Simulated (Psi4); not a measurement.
**C7H8OSi (SMILES C1=C[C@H]2C=C[Si@H](C=C2)O1) at 6 levels**

We compute a comparison of 6 runs (HF/3-21G, HF/6-311+G**, PBE0/3-21G, B3LYP/6-31G*, PBE0/def2-SVPD, MP3/3-21G) of C7H8OSi. 

The calculation is run with Psi4 1.11.

7 further runs of the same task are left out: 3 that didn't finish, 4 set aside as unsound or not needed.

### Step 1. The structure to begin with

The species is C7H8OSi (17 atoms), meant as a singlet with charge 0. SMILES: `C1=C[C@H]2C=C[Si@H](C=C2)O1`. Geometry: relaxed at GFN2-xTB.

Some bond lengths: C1–C2 1.327 Å, C2–C3 1.520 Å, C3–C4 1.510 Å, C4–C5 1.328 Å, C5–Si6 1.881 Å, Si6–C7 1.881 Å, C3–C8 1.510 Å, C7–C8 1.328 Å, C1–O9 1.347 Å, Si6–O9 1.655 Å, C1–H10 1.085 Å, C2–H11 1.079 Å, C3–H12 1.093 Å, C4–H13 1.084 Å, C5–H14 1.080 Å, Si6–H15 1.447 Å. Some angles: C1–C2–C3 126.8°, C2–C1–O9 127.9°, C2–C3–C4 108.9°, C2–C3–C8 108.9°, C4–C3–C8 113.4°, C3–C4–C5 122.1°, C4–C5–Si6 113.5°, C5–Si6–C7 99.1°, C5–Si6–O9 105.1°, C7–Si6–O9 105.1°.

### Step 2. Energy and forces at HF/3-21G (run 1)

Input file c7h8osi.xyz:

```xyz
17
C7H8OSi
C     -0.712480    -1.787710     0.000000
C     -1.463190    -0.692980     0.000000
C     -0.974110     0.746540     0.000000
C     -0.182880     0.993460     1.262520
C      1.043590     0.513140     1.431360
Si     1.636060    -0.553320     0.000000
C      1.043590     0.513140    -1.431360
C     -0.182880     0.993460    -1.262520
O      0.632490    -1.869280     0.000000
H     -1.174010    -2.769640     0.000000
H     -2.533590    -0.830010     0.000000
H     -1.852770     1.397450     0.000000
H     -0.688340     1.569390     2.028920
H      1.581610     0.700160     2.348370
H      2.933610    -1.193370     0.000000
H      1.581610     0.700160    -2.348370
H     -0.688340     1.569390    -2.028920
```

Input file run_ase.py:

```python
import numpy as np
from ase.calculators.psi4 import Psi4
from ase.io import read

mol = read('c7h8osi.xyz')
calc = Psi4(atoms=mol, method='hf', basis='3-21G', memory='3300MB', num_threads=1, charge=0, multiplicity=1, label='calc')
calc.psi4.set_options({'puream': True, 'e_convergence': 1e-09, 'd_convergence': 1e-08, 'scf_type': 'pk'})
mol.calc = calc

forces = mol.get_forces()
print(f'energy: {mol.get_potential_energy():.6f} eV')
print('forces / eV A^-1')
print(np.round(forces, 5))
```

Started as:

```bash
$ python run_ase.py
```

calc.dat:

```text
[...]
  Running in c1 symmetry.
[...]
  Nuclear repulsion =  520.892739533464123
[...]
  Multiplicity = 1
[...]
  Nalpha       = 36
  Nbeta        = 36
[...]
    Number of basis functions: 101
[...]
   @RHF iter   1:  -629.95135150479848   -6.17434e-01   4.33744e-03 ADIIS/DIIS
[...]
   @RHF iter  13:  -630.06668647947185   -4.09273e-12   2.64230e-09 DIIS
[...]
    Orbital Energies [Eh]
    ---------------------
    Doubly Occupied:
       1A    -68.338981     2A    -20.456806     3A    -11.234963
       4A    -11.190428     5A    -11.190418     6A    -11.190108
       7A    -11.163162     8A    -11.153274     9A    -11.152774
      10A     -6.136263    11A     -4.233785    12A     -4.232010
      13A     -4.231595    14A     -1.379732    15A     -1.136433
      16A     -1.029199    17A     -1.025956    18A     -0.928808
      19A     -0.828000    20A     -0.773018    21A     -0.719171
      22A     -0.701231    23A     -0.681692    24A     -0.641827
      25A     -0.618331    26A     -0.593371    27A     -0.566302
      28A     -0.558473    29A     -0.536390    30A     -0.515533
      31A     -0.490920    32A     -0.452298    33A     -0.427292
      34A     -0.373521    35A     -0.363015    36A     -0.314270
[...]
  @RHF Final Energy:  -630.06668647947185
   => Energetics <=
    Nuclear Repulsion Energy =            520.8927395334641233
    One-Electron Energy =               -1898.8001558021840083
    Two-Electron Energy =                 747.8407297892479164
    Total Energy =                       -630.0666864794718549
[...]
 Multipole Moments:
 ------------------------------------------------------------------------------------
     Multipole            Electronic (a.u.)      Nuclear  (a.u.)        Total (a.u.)
 ------------------------------------------------------------------------------------
 L = 1.  Multiply by 2.5417464519 to convert [e a0] to [Debye]
 Dipole X            :          2.5273738           -2.8459419           -0.3185681
 Dipole Y            :         -2.0234030            2.6487143            0.6253113
 Dipole Z            :          0.0000000            0.0000000            0.0000000
 Magnitude           :                                                    0.7017833
[...]
  -Total Gradient:
     Atom            X                  Y                   Z
    ------   -----------------  -----------------  -----------------
       1        0.032418097948     0.011188073467    -0.000000000000
       2        0.011682195460     0.015807801802    -0.000000000000
       3        0.013175673433    -0.004182559560    -0.000000000000
       4       -0.009057156000    -0.007041680070    -0.013520197944
       5       -0.002407199455    -0.002639133875    -0.010566097780
       6       -0.010709852141    -0.024277401544    -0.000000000000
       7       -0.002407199455    -0.002639133875     0.010566097780
       8       -0.009057156000    -0.007041680070     0.013520197944
       9        0.008002242658     0.020017892846     0.000000000000
      10       -0.002390866700    -0.009754687637     0.000000000000
      11       -0.005548702132     0.001460858758     0.000000000000
      12       -0.006971078562     0.005074949668     0.000000000000
[...]
```

The script printed:

```text
energy: -17144.987827 eV
forces / eV A^-1
[[-1.66701 -0.57531  0.     ]
 [-0.60072 -0.81287  0.     ]
 [-0.67752  0.21508  0.     ]
 [ 0.46574  0.3621   0.69524]
 [ 0.12378  0.13571  0.54333]
 [ 0.55072  1.24839  0.     ]
 [ 0.12378  0.13571 -0.54333]
 [ 0.46574  0.3621  -0.69524]
 [-0.41149 -1.02936 -0.     ]
 [ 0.12294  0.50161 -0.     ]
 [ 0.28533 -0.07512 -0.     ]
 [ 0.35847 -0.26096 -0.     ]
 [ 0.21499 -0.18538 -0.13929]
 [-0.15977 -0.04995 -0.13779]
 [ 0.74979  0.2636  -0.     ]
 [-0.15977 -0.04995  0.13779]
 [ 0.21499 -0.18538  0.13929]]
```

It took 7.8 s on 1 thread of Intel Xeon Platinum 8488C (Sapphire Rapids), shared host; peak memory 0.39 GiB.

### Step 3. Energy and forces at HF/6-311+G(d,p) (density fitting) (run 2)

Input file calc.dat:

```
memory 3300 mb

molecule molecule1 {
  C     -0.712480    -1.787710     0.000000
  C     -1.463190    -0.692980     0.000000
  C     -0.974110     0.746540     0.000000
  C     -0.182880     0.993460     1.262520
  C      1.043590     0.513140     1.431360
  Si     1.636060    -0.553320     0.000000
  C      1.043590     0.513140    -1.431360
  C     -0.182880     0.993460    -1.262520
  O      0.632490    -1.869280     0.000000
  H     -1.174010    -2.769640     0.000000
  H     -2.533590    -0.830010     0.000000
  H     -1.852770     1.397450     0.000000
  H     -0.688340     1.569390     2.028920
  H      1.581610     0.700160     2.348370
  H      2.933610    -1.193370     0.000000
  H      1.581610     0.700160    -2.348370
  H     -0.688340     1.569390    -2.028920
  units angstrom
  symmetry c1
  no_reorient
  no_com
}

set {
  basis 6-311+G**
  puream true
  e_convergence 1e-09
  d_convergence 1e-08
  scf_type df
}

result, w = gradient('hf', return_wfn=True)
oeprop(w, 'WIBERG_LOWDIN_INDICES', 'MAYER_INDICES', 'QUADRUPOLE')
print_variables()
```

Started as:

```bash
$ psi4 calc.dat calc.out -n 1
```

calc.out, shortened:

```text
[...]
  Running in c1 symmetry.
[...]
  Nuclear repulsion =  520.892739533464123
[...]
  Multiplicity = 1
[...]
  Nalpha       = 36
  Nbeta        = 36
[...]
    Number of basis functions: 254
[...]
   @DF-RHF iter   1:  -633.32051355076442    2.35518e-02   2.69710e-03 DIIS/ADIIS
[...]
   @DF-RHF iter  13:  -633.58877136975582   -2.06910e-11   4.46341e-09 DIIS
[...]
  @DF-RHF Final Energy:  -633.58877136975582
   => Energetics <=
    Nuclear Repulsion Energy =            520.8927395334641233
    One-Electron Energy =               -1903.6855723400676652
    Two-Electron Energy =                 749.2040614368478373
    Total Energy =                       -633.5887713697558183
[...]
  -Total Gradient:
     Atom            X                  Y                   Z
    ------   -----------------  -----------------  -----------------
       1        0.004989409039     0.009654899893     0.000000009704
       2        0.009844730364     0.008304979847     0.000000028924
       3        0.008927458372    -0.001503916218    -0.000000060990
       4       -0.007344047639    -0.005805001967    -0.008340919768
       5       -0.007601290874     0.003202988398    -0.002733425718
       6        0.016075675743    -0.016322185519    -0.000000050333
       7       -0.007601320746     0.003202932104     0.002733346722
       8       -0.007343967807    -0.005804958548     0.008340966843
       9        0.014142521308     0.003675813172     0.000000027971
      10       -0.002122017747    -0.007304045037    -0.000000000493
      11       -0.003345036532     0.003286462226     0.000000000014
      12       -0.006415967731     0.004558500911    -0.000000001002
[...]
```

It took 20 s on 1 thread of Intel Xeon Platinum 8488C (Sapphire Rapids), shared host; peak memory 1.1 GiB.

Runs 3 to 4 aren't shown in full; the table further down has their settings and results.

### Step 4. Energy and gradient at PBE0/def2-SVPD (density fitting) (run 5)

Input file c7h8osi.dat:

```
memory 3300 mb

molecule {
  C     -1.34639207    -3.37828229     0.00000000
  C     -2.76502837    -1.30954241     0.00000000
  C     -1.84080112     1.41075614     0.00000000
  C     -0.34559311     1.87736732     2.38581703
  C      1.97209929     0.96969406     2.70487839
  Si     3.09170532    -1.04562326     0.00000000
  C      1.97209929     0.96969406    -2.70487839
  C     -0.34559311     1.87736732    -2.38581703
  O      1.19523288    -3.53242725     0.00000000
  H     -2.21855737    -5.23386106     0.00000000
  H     -4.78779121    -1.56849158     0.00000000
  H     -3.50122787     2.64079777     0.00000000
  H     -1.30077408     2.96571728     3.83410313
  H      2.98880974     1.32311064     4.43777614
  H      5.54371946    -2.25514247     0.00000000
  H      2.98880974     1.32311064    -4.43777614
  H     -1.30077408     2.96571728    -3.83410313
  units au
  symmetry c1
  no_reorient
  no_com
}

set globals {
  puream               true
  e_convergence        1e-09
  d_convergence        1e-08
  scf_type             df
  dft_radial_points    99
  dft_spherical_points 590
}

e_tot, wfn = gradient('pbe0/def2-SVPD', return_wfn=True)
print_variables()
```

Started as:

```bash
$ psi4 -i c7h8osi.dat -o c7h8osi.out -n 1
```

c7h8osi.out, shortened:

```text
[...]
  Running in c1 symmetry.
[...]
  Nuclear repulsion =  520.892739591975442
[...]
  Multiplicity = 1
[...]
  Nalpha       = 36
  Nbeta        = 36
[...]
    Number of basis functions: 251
[...]
   @DF-RKS iter   1:  -634.90958505123933    3.03522e-01   3.77605e-03 ADIIS/DIIS
[...]
   @DF-RKS iter  13:  -635.39287976341780   -7.95808e-12   3.82943e-09 DIIS
[...]
  @DF-RKS Final Energy:  -635.39287976341780
   => Energetics <=
    Nuclear Repulsion Energy =            520.8927395919754417
    One-Electron Energy =               -1903.8822124047735542
    Two-Electron Energy =                 800.6390767995915212
    DFT Exchange-Correlation Energy =     -53.0424837502112609
    Empirical Dispersion Energy =           0.0000000000000000
    VV10 Nonlocal Energy =                  0.0000000000000000
    Total Energy =                       -635.3928797634177954
[...]
 Multipole Moments:
[...]
  -Total Gradient:
     Atom            X                  Y                   Z
    ------   -----------------  -----------------  -----------------
       1       -0.009327102870     0.013814713206    -0.000000000094
       2        0.008625181266    -0.014289814099     0.000000005278
       3       -0.000671298177     0.001365081663    -0.000000014931
       4        0.007872710857    -0.003016063445     0.005370675560
       5       -0.019155647410     0.010924096368     0.003519433073
       6        0.010075554404    -0.034539261236    -0.000000027397
       7       -0.019155578180     0.010924026130    -0.003519399811
       8        0.007872631402    -0.003016042228    -0.005370589964
       9        0.017943035718     0.020644537072     0.000000005264
      10        0.003609037004     0.004553663197    -0.000000000210
      11        0.007880043414     0.004035225290     0.000000000361
      12        0.001809395062    -0.001121034205    -0.000000009441
[...]
```

It took 2.4 min on 1 thread of Intel Xeon Platinum 8488C (Sapphire Rapids), shared host; peak memory 2.6 GiB.

### Step 5. The energy at MP3/3-21G (DKH3, density fitting, density fitting for correlation) (run 6)

Input file input.dat:

```
memory 3.3 GB

molecule {
  C     -0.712480    -1.787710     0.000000
  C     -1.463190    -0.692980     0.000000
  C     -0.974110     0.746540     0.000000
  C     -0.182880     0.993460     1.262520
  C      1.043590     0.513140     1.431360
  Si     1.636060    -0.553320     0.000000
  C      1.043590     0.513140    -1.431360
  C     -0.182880     0.993460    -1.262520
  O      0.632490    -1.869280     0.000000
  H     -1.174010    -2.769640     0.000000
  H     -2.533590    -0.830010     0.000000
  H     -1.852770     1.397450     0.000000
  H     -0.688340     1.569390     2.028920
  H      1.581610     0.700160     2.348370
  H      2.933610    -1.193370     0.000000
  H      1.581610     0.700160    -2.348370
  H     -0.688340     1.569390    -2.028920
  symmetry c1
  no_reorient
  no_com
}

set reference rhf
set freeze_core true
set mp_type df
set df_scf_guess false
set relativistic dkh
set dkh_order 3

e, wfn = energy('mp3/3-21G', return_wfn=True)
```

Started as:

```bash
$ psi4 -n 1 input.dat output.dat
```

output.dat:

```text
[...]
  Running in c1 symmetry.
[...]
  Nuclear repulsion =  520.892739533464123
[...]
  Multiplicity = 1
[...]
  Nalpha       = 36
  Nbeta        = 36
[...]
    Number of basis functions: 101
[...]
   @DF-RHF iter   1:  -630.59707953761074   -6.23546e-01   4.34726e-03 ADIIS/DIIS
[...]
   @DF-RHF iter  13:  -630.71287753094657   -5.00222e-12   2.64171e-09 DIIS
[...]
    Orbital Energies [Eh]
    ---------------------
    Doubly Occupied:
       1A    -68.516359     2A    -20.473695     3A    -11.240039
       4A    -11.195614     5A    -11.195548     6A    -11.195236
       7A    -11.168244     8A    -11.158579     9A    -11.158059
      10A     -6.167244    11A     -4.239640    12A     -4.237880
      13A     -4.237458    14A     -1.381219    15A     -1.136851
      16A     -1.029670    17A     -1.026407    18A     -0.929200
      19A     -0.828338    20A     -0.773247    21A     -0.719129
      22A     -0.701230    23A     -0.681826    24A     -0.641743
      25A     -0.618128    26A     -0.593108    27A     -0.566313
      28A     -0.558320    29A     -0.536114    30A     -0.515381
      31A     -0.490750    32A     -0.452082    33A     -0.427069
      34A     -0.373339    35A     -0.362851    36A     -0.314064
[...]
  @DF-RHF Final Energy:  -630.71287753094657
   => Energetics <=
    Nuclear Repulsion Energy =            520.8927395334641233
    One-Electron Energy =               -1899.5312862560390386
    Two-Electron Energy =                 747.9256691916284581
    Total Energy =                       -630.7128775309465709
[...]
 Multipole Moments:
 ------------------------------------------------------------------------------------
     Multipole            Electronic (a.u.)      Nuclear  (a.u.)        Total (a.u.)
 ------------------------------------------------------------------------------------
 L = 1.  Multiply by 2.5417464519 to convert [e a0] to [Debye]
 Dipole X            :        -35.3789094           35.0626966           -0.3162127
 Dipole Y            :         26.8596187          -26.2348599            0.6247588
 Dipole Z            :          0.0000000            0.0000000            0.0000000
 Magnitude           :                                                    0.7002243
[...]
	DF-MP2 Total Energy (a.u.)         :  -631.48915973932060
[...]
	DF-MP3 Total Energy (a.u.)         :  -631.52289238679521
[...]
```

It took 6.3 s on 1 thread of Intel Xeon Platinum 8488C (Sapphire Rapids), shared host; peak memory 0.32 GiB.

### Step 6. Overview of the runs

| run | level | integrals | integral approximation | energy (Eh) | dipole moment (D) | HOMO energy (eV) | LUMO energy (eV) | wall time |
| --- | --- | --- | --- | --- | --- | --- | --- | --- |
| 1 | HF/3-21G | pk | none | -630.066686 | 1.78 | -8.55 | 3.19 | 7.8 s |
| 2 | HF/6-311+G** (density fitting) | df | program's default | -633.588771 | 1.46 | -8.74 | 1.56 | 20 s |
| 3 | PBE0/3-21G | pk | none | -632.286320 | 1.57 | -5.97 | -0.51 | 42 s |
| 4 | B3LYP/6-31G* (Cartesian functions) | direct | none | -636.236810 | 1.37 | -5.78 | -0.73 | 2.6 min |
| 5 | PBE0/def2-SVPD (density fitting) | df | program's default | -635.392880 | 1.31 | -6.36 | -1.00 | 2.4 min |
| 6 | MP3/3-21G (DKH3, density fitting, density fitting for correlation) | df | program's default | -631.522892 | – | -8.55 | 3.19 | 6.3 s |

### Step 7. Results

```
                                           quantity          value
                                run 6: total energy  -631.52289 Eh
         run 6: HOMO energy (Hartree–Fock orbitals)       -8.55 eV
         run 6: LUMO energy (Hartree–Fock orbitals)        3.19 eV
       run 6: HOMO–LUMO gap (Hartree–Fock orbitals)       11.74 eV
run 6: correlation energy (13 core orbitals frozen)     -810.0 mEh
```

What this shows: Over runs 1, 2, 3, 4, 5 the dipole moment (its size) runs from 1.31 D (PBE0/def2-SVPD) to 1.78 D (HF/3-21G). The two ends differ in method and basis. Over runs 1, 2, 3, 4, 5 the HOMO–LUMO gap runs from 5.05 eV (B3LYP/6-31G*) to 11.74 eV (HF/3-21G). Totals of different functionals can't be ranked against each other. Some runs of one species differ in core potentials or relativity; totals across that change don't compare. All runs together took 6.3 min, the longest 2.6 min.
